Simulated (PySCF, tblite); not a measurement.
# C₄H₄BrPS: geometry, infrared bands and NMR shifts

Wanted: the infrared bands and NMR shifts of C₄H₄BrPS (`Cc1pcc(Br)s1`), by calculation.

The runs use tblite 0.8.0 and PySCF 2.14.0, with density-fitted response routines of our own; the level of theory stands in each step. All values are computed, except where a source is named. Atoms count from 0, in the outputs and in this text.

### 1 The starting structure

11 atoms, charge 0, multiplicity 1; geometry from: force field or distance geometry start.

Bonds of the start (Å): C0–C1 1.48, C1–P2 1.87, P2–C3 1.76, C3–C4 1.57, C4–Br5 1.91, C4–S6 1.78, S6–C1 1.92, C0–H7 1.11, C0–H8 1.12, C0–H9 1.11, C3–H10 1.08.

### 2 Relaxing the molecule with GFN2-xTB

What the job is given:

```
{"job": {"kind": "relax", "xc": "GFN2-xTB", "basis": "xTB"}, "charge": 0, "multiplicity": 1}
C     -2.230700    -0.097100     0.167400
C     -0.764100    -0.182100     0.001700
P      0.329300    -1.615000    -0.512400
C      1.860700    -0.756700    -0.400600
C      1.921700     0.744800     0.069600
Br     3.479700     1.837100     0.255700
S      0.290500     1.380200     0.392200
H     -2.650800    -1.011000     0.633400
H     -2.421800     0.803000     0.814400
H     -2.650000     0.070200    -0.845100
H      2.840900    -1.170700    -0.602200
```

Started as:

```sh
$ OMP_NUM_THREADS=1 python probes_run.py task.json out
```

The driver reads the jobs from task.json and runs them one after another.

**Question.** This job is followed by: GFN2-xTB harmonic vibrations, gas phase; GIAO PBE0/pcSseg-1 NMR shielding, non-relativistic, gas phase. What will the session give for the following? strongest single infrared mode (GFN2-xTB); zero-point energy (GFN2-xTB); 13C shifts against TMS (PBE0/pcSseg-1); 1H shifts against TMS (PBE0/pcSseg-1, means over atoms taken as alike); 31P shifts against H3PO4 (PBE0/pcSseg-1); 79Br shifts against HBr (PBE0/pcSseg-1); 33S shifts against CS2 (PBE0/pcSseg-1); surface potential, least and greatest.

As calculated:

| quantity | value |
| --- | --- |
| strongest single infrared mode (GFN2-xTB) | 1457 cm⁻¹, 49 km/mol |
| zero-point energy (GFN2-xTB) | 42.0 kcal/mol |
| 13C shifts against TMS (PBE0/pcSseg-1) | 199.0, 152.5, 146.4, 22.1 ppm |
| 1H shifts against TMS (PBE0/pcSseg-1, means over atoms taken as alike) | 7.77, 3.00 ppm |
| 31P shifts against H3PO4 (PBE0/pcSseg-1) | 224.3 ppm |
| 79Br shifts against HBr (PBE0/pcSseg-1) | 639 ppm |
| 33S shifts against CS2 (PBE0/pcSseg-1) | 355 ppm |
| surface potential, least and greatest | -0.46 V and 1.02 V |

In words: Over 69 steps the energy fell by 1.758 eV; of the close pairs, C3–C4 changed most, 1.575 to 1.351 Å. All 27 modes are real, so the xTB geometry is a minimum. The strongest single mode, at 1457 cm⁻¹, moves mainly C4 and C3. Unscaled tight-binding wavenumbers are off by several per cent, some by more. Its intensities can rank the bands wrongly. C4 stands next to heavy halogen, whose spin-orbit shielding this run leaves out, so the computed shift lies too far downfield, most of all for carbon beside Br or I. At PBE0/pcSseg-1: The widest tensor belongs to Br5: span 1581 ppm, with a paramagnetic part of -1136 ppm. NICS(1)zz of -21 ppm above the planar ring from C1 marks a diatropic (aromatic) ring current. At PBE0/pcSseg-1, counted by nearest atom on the grid, the HOMO lies on C1 26 %; P2 25 %, the LUMO on C1 30 %; P2 27 %. Spin-orbit coupling is left out, which matters for shieldings and couplings at and beside the heavy atoms.

Wall times with 11 atoms in the input: PBE0/pcSseg-1 NMR shielding in PySCF, 31 s, on one thread of Arm Neoverse V1. The hosts were shared with other jobs, which can slow a run.
